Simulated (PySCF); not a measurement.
# C4H6GeO: runs on many settings, part 2 of 2

PySCF 2.14.0. Atoms count from 0. Earlier steps stand in the parts before.

### 4 Ultraviolet spectrum: PBE/def2-SVPD

The job: settings as JSON, then the geometry in Å.

```
{"job": {"kind": "uv", "xc": "PBE", "basis": "def2-SVPD", "nstates": 25, "ntriplets": 0, "tda": true, "scf": {"conv": 1e-06}}, "charge": 0, "multiplicity": 1}
Ge     2.161623     0.051336    -0.229707
C      0.246977     0.011730    -0.004801
C     -0.611358    -0.073235     1.054929
C     -1.917876    -0.068136     0.515867
C     -1.761916     0.019621    -0.832937
O     -0.463830     0.067667    -1.156318
H      2.477768     0.853847    -1.442802
H      2.713470    -1.325273    -0.409661
H      2.808801     0.656082     0.969025
H     -0.337995    -0.130022     2.090177
H     -2.841613    -0.122433     1.055636
H     -2.472852     0.058131    -1.635436
```

With the program's defaults for keys left out, this is: TDA PBE/def2-SVPD, vertical, gas phase, core orbitals frozen in the response.

What it wrote:

```text
final grid: 101312 points
cycle   1  E = -2307.1214721015  dE =  2.910e-01  |g| = 7.119e-01  |ddm| = 6.893e+00
cycle   2  E = -2306.9879810893  dE =  1.335e-01  |g| = 1.091e+00  |ddm| = 2.302e+00
cycle   3  E = -2307.2004328541  dE = -2.125e-01  |g| = 1.667e-01  |ddm| = 1.527e+00
cycle   4  E = -2307.2050707820  dE = -4.638e-03  |g| = 6.100e-02  |ddm| = 2.378e-01
cycle   5  E = -2307.2056048163  dE = -5.340e-04  |g| = 2.727e-02  |ddm| = 1.148e-01
cycle   6  E = -2307.2057743868  dE = -1.696e-04  |g| = 1.009e-02  |ddm| = 6.274e-02
cycle   7  E = -2307.2057998711  dE = -2.548e-05  |g| = 1.883e-03  |ddm| = 1.969e-02
cycle   8  E = -2307.2058007349  dE = -8.638e-07  |g| = 3.408e-04  |ddm| = 3.641e-03
converged SCF energy = -2307.2058007349

Static polarisability (au): isotropic 80.222, principal 57.996 76.907 105.762

Singlet excitations
state   eV       nm        f      main configurations
  1   5.5800    222.2   0.00225   H->L+1 0.99
  2   5.8990    210.2   0.09341   H->L+2 0.75, H->L 0.20
  3   5.9959    206.8   0.24692   H->L 0.48, H->L+2 0.19, H->L+3 0.17
  4   6.2020    199.9   0.02473   H->L+3 0.45, H->L+4 0.33, H-1->L 0.13
  5   6.3894    194.0   0.05125   H->L+4 0.52, H-1->L 0.27, H->L 0.09
  6   6.5139    190.3   0.00612   H->L+5 0.95
  7   6.8647    180.6   0.00851   H->L+7 0.61, H->L+6 0.36
  8   6.9112    179.4   0.00355   H-1->L+1 0.98
  9   6.9339    178.8   0.03871   H->L+6 0.38, H->L+7 0.35
 10   7.2122    171.9   0.00279   H-1->L+2 0.94
 11   7.3316    169.1   0.00374   H-2->L 0.69, H-3->L 0.26
 12   7.4491    166.4   0.00161   H-3->L 0.52, H->L+8 0.31, H-2->L 0.11
 13   7.4997    165.3   0.00702   H->L+8 0.63, H-3->L 0.16, H-2->L 0.14
 14   7.5916    163.3   0.01015   H-1->L+4 0.69, H-1->L+3 0.26
 15   7.6131    162.9   0.01819   H-4->L 0.58, H->L+9 0.25
 16   7.6699    161.7   0.00219   H->L+9 0.59, H-4->L 0.19
 17   7.7545    159.9   0.05697   H-1->L+6 0.18, H-1->L+3 0.16, H->L+9 0.11
 18   7.8518    157.9   0.02984   H-1->L+5 0.83
 19   7.9788    155.4   0.00182   H->L+10 0.69, H->L+11 0.20
 20   8.0675    153.7   0.00022   H->L+11 0.71, H->L+10 0.11
 21   8.1533    152.1   0.04528   H-2->L+1 0.97
 22   8.1956    151.3   0.01156   H-1->L+7 0.80, H-1->L+6 0.18
 23   8.2467    150.3   0.03822   H->L+12 0.58, H-1->L+6 0.11
 24   8.3734    148.1   0.06966   H->L+13 0.18, H->L+12 0.17, H-5->L 0.09
 25   8.4080    147.5   0.01179   H-5->L 0.83
```

Run time: 21 s. Hardware: 1 thread of Arm Neoverse V2, shared host; peak memory 0.6 GiB.

This run: HOMO -5.69 eV, LUMO -1.05 eV; lowest singlet 5.58 eV.

### 5 NMR shieldings: wB97X-D/3-21G

The job, as its differences from that of step 4:

```diff
@@ -1,2 +1,2 @@
-{"job": {"kind": "uv", "xc": "PBE", "basis": "def2-SVPD", "nstates": 25, "ntriplets": 0, "tda": true, "scf": {"conv": 1e-06}}, "charge": 0, "multiplicity": 1}
+{"job": {"kind": "nmr", "xc": "wB97X-D", "basis": "3-21G", "pop": true}, "charge": 0, "multiplicity": 1}
 Ge     2.161623     0.051336    -0.229707
```

Level: GIAO wB97X-D/3-21G NMR shielding, non-relativistic, gas phase.

What it wrote:

```text
coarse grid: 48152 points
cycle   1  E = -2296.8371870488  dE = -6.088e-01  |g| = 3.829e-01  |ddm| = 3.567e+00
cycle   2  E = -2296.8466819587  dE = -9.495e-03  |g| = 3.950e-01  |ddm| = 6.858e-01
cycle   3  E = -2296.8726624084  dE = -2.598e-02  |g| = 4.744e-02  |ddm| = 2.843e-01
cycle   4  E = -2296.8729814902  dE = -3.191e-04  |g| = 3.214e-02  |ddm| = 7.679e-02
cycle   5  E = -2296.8732328908  dE = -2.514e-04  |g| = 3.446e-03  |ddm| = 3.948e-02
cycle   6  E = -2296.8732372152  dE = -4.324e-06  |g| = 1.012e-03  |ddm| = 7.064e-03
final grid: 101312 points
cycle   7  E = -2296.8725741899  dE = -1.632e-06  |g| = 6.692e-04  |ddm| = 3.554e-03
cycle   8  E = -2296.8725742634  dE = -7.350e-08  |g| = 6.056e-04  |ddm| = 1.352e-03
cycle   9  E = -2296.8725743394  dE = -7.599e-08  |g| = 1.255e-04  |ddm| = 6.378e-04
cycle  10  E = -2296.8725743451  dE = -5.700e-09  |g| = 6.467e-05  |ddm| = 1.960e-04
cycle  11  E = -2296.8725743466  dE = -1.502e-09  |g| = 1.887e-05  |ddm| = 1.063e-04
cycle  12  E = -2296.8725743467  dE = -1.505e-10  |g| = 6.963e-06  |ddm| = 3.027e-05
converged SCF energy = -2296.8725743467

GIAO shielding tensors (ppm)
atom      isotropic    diamagn.    paramagn.     s11        s22        s33       span
  0 Ge    2091.443    2729.435    -637.992   2035.232   2076.655   2162.442    127.210
  1 C       76.268     254.146    -177.878     19.866     76.177    132.761    112.895
  2 C       97.334     256.779    -159.444     14.714    100.012    177.277    162.563
  3 C      107.397     259.986    -152.589     36.299    100.237    185.653    149.354
  4 C       75.636     255.912    -180.275     12.582     76.608    137.719    125.137
  5 O       69.038     400.896    -331.858    -63.136     -9.308    279.559    342.695
  6 H       28.859      29.310      -0.451     21.720     24.785     40.074     18.354
  7 H       28.925      29.130      -0.204     22.298     23.947     40.531     18.233
  8 H       29.003      29.317      -0.314     22.032     24.614     40.363     18.331
  9 H       26.510      31.715      -5.205     23.911     26.401     29.219      5.308
 10 H       26.841      31.016      -4.176     25.002     26.396     29.124      4.122
 11 H       25.529      29.929      -4.400     23.432     25.147     28.007      4.576
```

Wall time 7.2 s (1 thread of Arm Neoverse V2, shared host); peak memory 0.47 GiB.

Key values: δ C4 134.7, C1 134.0, C2 113.0, C3 102.9, H11 7.83, H9 6.85 ppm.

### 6 TDDFT and polarisability: KT2/def2-SVP in methanol

The job, as its differences from that of step 5:

```diff
@@ -1,2 +1,2 @@
-{"job": {"kind": "nmr", "xc": "wB97X-D", "basis": "3-21G", "pop": true}, "charge": 0, "multiplicity": 1}
+{"job": {"kind": "uv", "xc": "KT2", "basis": "def2-SVP", "solvent": "methanol", "nstates": 12, "ntriplets": 2, "tda": true, "scf": {"guess": "vsap"}}, "charge": 0, "multiplicity": 1}
 Ge     2.161623     0.051336    -0.229707
```

With the program's defaults for keys left out, this is: TDA KT2/def2-SVP, vertical, IEF-PCM methanol (non-equilibrium linear response), core orbitals frozen in the response.

What it wrote:

```text
final grid: 101312 points
cycle   1  E = -2317.6696307557  dE =  1.543e+00  |g| = 3.030e+00  |ddm| = 7.493e+00
cycle   2  E = -2308.5111514586  dE =  9.158e+00  |g| = 5.762e+00  |ddm| = 9.671e+00
cycle   3  E = -2320.0294383600  dE = -1.152e+01  |g| = 7.822e-01  |ddm| = 6.263e+00
cycle   4  E = -2320.0502962429  dE = -2.086e-02  |g| = 7.539e-01  |ddm| = 1.620e+00
cycle   5  E = -2320.1904156640  dE = -1.401e-01  |g| = 2.099e-01  |ddm| = 9.720e-01
cycle   6  E = -2320.2031757638  dE = -1.276e-02  |g| = 8.416e-02  |ddm| = 3.256e-01
cycle   7  E = -2320.2044682859  dE = -1.293e-03  |g| = 1.401e-02  |ddm| = 7.281e-02
cycle   8  E = -2320.2044902453  dE = -2.196e-05  |g| = 1.117e-02  |ddm| = 2.378e-02
cycle   9  E = -2320.2045159920  dE = -2.575e-05  |g| = 2.444e-03  |ddm| = 1.090e-02
cycle  10  E = -2320.2045174508  dE = -1.459e-06  |g| = 5.417e-04  |ddm| = 2.592e-03
cycle  11  E = -2320.2045175254  dE = -7.459e-08  |g| = 1.482e-04  |ddm| = 6.840e-04
cycle  12  E = -2320.2045175301  dE = -4.714e-09  |g| = 5.879e-05  |ddm| = 1.890e-04
cycle  13  E = -2320.2045175310  dE = -8.399e-10  |g| = 5.743e-06  |ddm| = 5.911e-05
converged SCF energy = -2320.2045175310

Static polarisability (au): isotropic 92.593, principal 61.075 93.891 122.813

Singlet excitations
state   eV       nm        f      main configurations
  1   5.9697    207.7   0.40143   H->L 0.74, H->L+1 0.14
  2   6.1862    200.4   0.04903   H->L+1 0.73, H->L+2 0.16
  3   6.3644    194.8   0.01406   H->L+2 0.50, H->L+3 0.32, H-1->L 0.10
  4   6.5447    189.4   0.03570   H->L+3 0.48, H-1->L 0.39
  5   7.2442    171.1   0.00567   H->L+4 0.95
  6   7.4738    165.9   0.02647   H-1->L+1 0.34, H->L+5 0.30, H-4->L 0.09
  7   7.5246    164.8   0.01863   H-1->L+1 0.39, H->L+5 0.23, H-2->L 0.16
  8   7.5385    164.5   0.00227   H-2->L 0.58, H-1->L+1 0.15, H-3->L 0.12
  9   7.6685    161.7   0.00182   H-3->L 0.72, H-2->L 0.16
 10   7.7784    159.4   0.00677   H-1->L+3 0.60, H-1->L+2 0.35
 11   7.8455    158.0   0.00225   H->L+6 0.87
 12   7.9202    156.5   0.08195   H-4->L 0.63

Triplet excitations (Tamm-Dancoff, eV): 3.9691 5.3674
```

Wall time 12 s (1 thread of Arm Neoverse V2, shared host); peak memory 0.65 GiB.

This run: HOMO -5.56 eV, LUMO -0.85 eV; lowest singlet 5.97 eV.

### 7 Run by run: NMR shifts

Shifts (ppm) of some atoms, chosen among heavy atoms and hydrogens apart, means over like atoms, with basis size and wall time:

| run | C4 | C1 | C2 | C3 | H9 | H6 | O5 | functions | time |
| --- | --- | --- | --- | --- | --- | --- | --- | --- | --- |
| PBE0/pcSseg-1 | 152.7 | 152.6 | 128.0 | 117.0 | 7.06 | 4.10 | 324.8 | 156 | 24 s |
| wB97X-D/3-21G | 134.7 | 134.0 | 113.0 | 102.9 | 6.85 | 4.43 | 263.5 | 79 | 7.2 s |

### 8 Comparing the runs: electronic excitations

Excitations and ground-state properties, with basis size and wall time:

| run | lowest singlet (eV) | brightest (eV) | f | gap (eV) | α (Å³) | μ (D) | functions | time |
| --- | --- | --- | --- | --- | --- | --- | --- | --- |
| PBE0/def2-SVPD | 5.94 | 5.94 | 0.318 | 6.55 | 11.50 | 0.82 | 189 | 27 s |
| PBE/def2-SVPD | 5.58 | 6.00 | 0.247 | 4.64 | 11.89 | 0.79 | 189 | 21 s |
| KT2/def2-SVP in methanol | 5.97 | 5.97 | 0.401 | 4.70 | 13.72 | 0.95 | 132 | 12 s |

### 9 What came out

What follows sums up all 2 parts.

```
                                                                  quantity                           value
                                    13C shifts against TMS (PBE0/pcSseg-1)  152.7, 152.6, 128.0, 117.0 ppm
    1H shifts against TMS (PBE0/pcSseg-1, means over atoms taken as alike)      7.83, 7.06, 6.73, 4.10 ppm
                                 73Ge shifts against GeMe4 (PBE0/pcSseg-1)                        -262 ppm
                                    17O shifts against H2O (PBE0/pcSseg-1)                       324.8 ppm
potential on the surface of density 0.002 e/bohr³, 1st and 99th percentile              -0.79 V and 1.10 V
                                           lowest singlet (PBE0/def2-SVPD)     5.94 eV (209 nm), f = 0.318
                                                            lowest triplet                         3.90 eV
                                                  range of the shift of O5              263.5 to 324.8 ppm
                                               range of the lowest singlet                 5.58 to 5.97 eV
```

Single values in the summary come from the first sound run of each kind (PBE0/pcSseg-1; PBE0/def2-SVPD), which need not be the best level. At PBE0/pcSseg-1: The largest span, 378 ppm, is at O5, where the paramagnetic term is -387 ppm. NICS(1)zz of -28 ppm above the planar ring from C1 marks a diatropic (aromatic) ring current. The first singlet state (HOMO→LUMO 0.97) lies at 5.94 eV and is bright. The lowest triplet lies 2.05 eV below the lowest singlet (triplets in Tamm-Dancoff, singlets in full TDDFT). Among the atoms with a shift in every run: In ppm, O5 moves most: its shift spreads over 61.3 ppm, from 263.5 (wB97X-D/3-21G) to 324.8 (PBE0/pcSseg-1). The lowest singlet runs from 5.58 eV (PBE/def2-SVPD) to 5.97 eV (KT2/def2-SVP in methanol), while the orbital gap spans 4.64 to 6.55 eV. Some runs use the Tamm-Dancoff approximation and others full TDDFT, which shifts states apart from functional and basis. The lowest state need not be the same one in every run. The runs solved for a few states only, so the brightest column depends on that window. Spin-orbit coupling is left out, which matters for shieldings and couplings at and beside the heavy atoms.
